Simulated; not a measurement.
# TaSeS: the cost of one run

Program: an electronic-structure code. Level of theory: DFT PBE, scalar-relativistic, plane waves, PAW, unless a step names another level. These are calculated values, not measurements.

2 further runs of the same task are left out: 1 that didn't finish, 1 set aside as unsound or not needed.

## 1. The starting structure

The structure is trigonal, space group P3m1 (No. 156). The conventional cell has a = 3.406 Å, b = 3.406 Å, c = 30.399 Å, α = 90.00°, β = 90.00°, γ = 120.00°. Around Ta (site symmetry 3m) lie 3 S at 2.48 Å and 3 Se at 2.62 Å. Se (site symmetry 3m) has 3 Ta at 2.62 Å as nearest neighbours. S (site symmetry 3m) has 3 Ta at 2.48 Å as nearest neighbours.

Structure file:

```
Ta Se S
1.0
     3.40641    0.00000    0.00000
    -1.70321    2.95004    0.00000
     0.00000    0.00000   30.39889
Ta Se S
1 1 1
Direct
  0.00000 0.00000 0.29305
  0.66667 0.33333 0.34980
  0.66667 0.33333 0.24346
```

It is the end of an earlier relaxation with the same method, from a generated guess; it needn't be the stable form of this composition. At a tolerance of 0.05 Å it has layer group p3m1 (No. 69); it has 3.35 Å²/atom, an uncorrected energy of -0.94 eV/atom over the elements.

It is a sheet, periodic along a and b, with vacuum along c; volumes and pressures of the box carry no meaning, and space groups named for it are those of the box.

## 2. Bands, states and charges

input.yaml

```yaml
crystal:
  lattice:
    - [3.406411141, -2.8e-09, 0.0]
    - [-1.7032055681, 2.9500385852, 0.0]
    - [0.0, 0.0, 30.39888928]
  atoms:
    - { symbol: Ta, position: [0.0, 0.0, 0.2930509768] }
    - { symbol: Se, position: [0.6666666667, 0.3333333333, 0.3498000343] }
    - { symbol: S, position: [0.6666666667, 0.3333333333, 0.2434623879] }
  periodic: [true, true, false]
basis:
  ecutwfc: 420
kpoints:
  mp_grid: { grid: [18, 18, 1] }
  band_path:
    path:
      - [0.0, 0.0, 0.0]
      - [0.5, 0.0, 0.0]
      - [0.33333333, 0.33333333, 0.0]
      - [0.0, 0.0, 0.0]
    npoints: 14
hamiltonian:
  xc: pbe
scf:
  occupations: { method: gaussian, width: 0.1 }
  n_extra_bands: 7
output:
  forces: true
  stress: true
  eigenvalues: true
  populations: true
  dos: { projected: true, de: 0.02, nscf_kmesh: { grid: [22, 22, 1] } }
  bader: true
  write_density: true
  write_potential: true
  elf: true
  volumetric_format: npy
```

Launch:

```bash
$ dft run input.yaml --threads 1 --pin off --max-ram 2048MiB --backend cpu --events-out ev --progress --plain --runs-dir out
```

Q: Estimate wall time and peak memory on 1 thread of AMD EPYC 7R43 (Zen 3), shared host.

About 2.1 min, with a peak of 0.72 GiB.
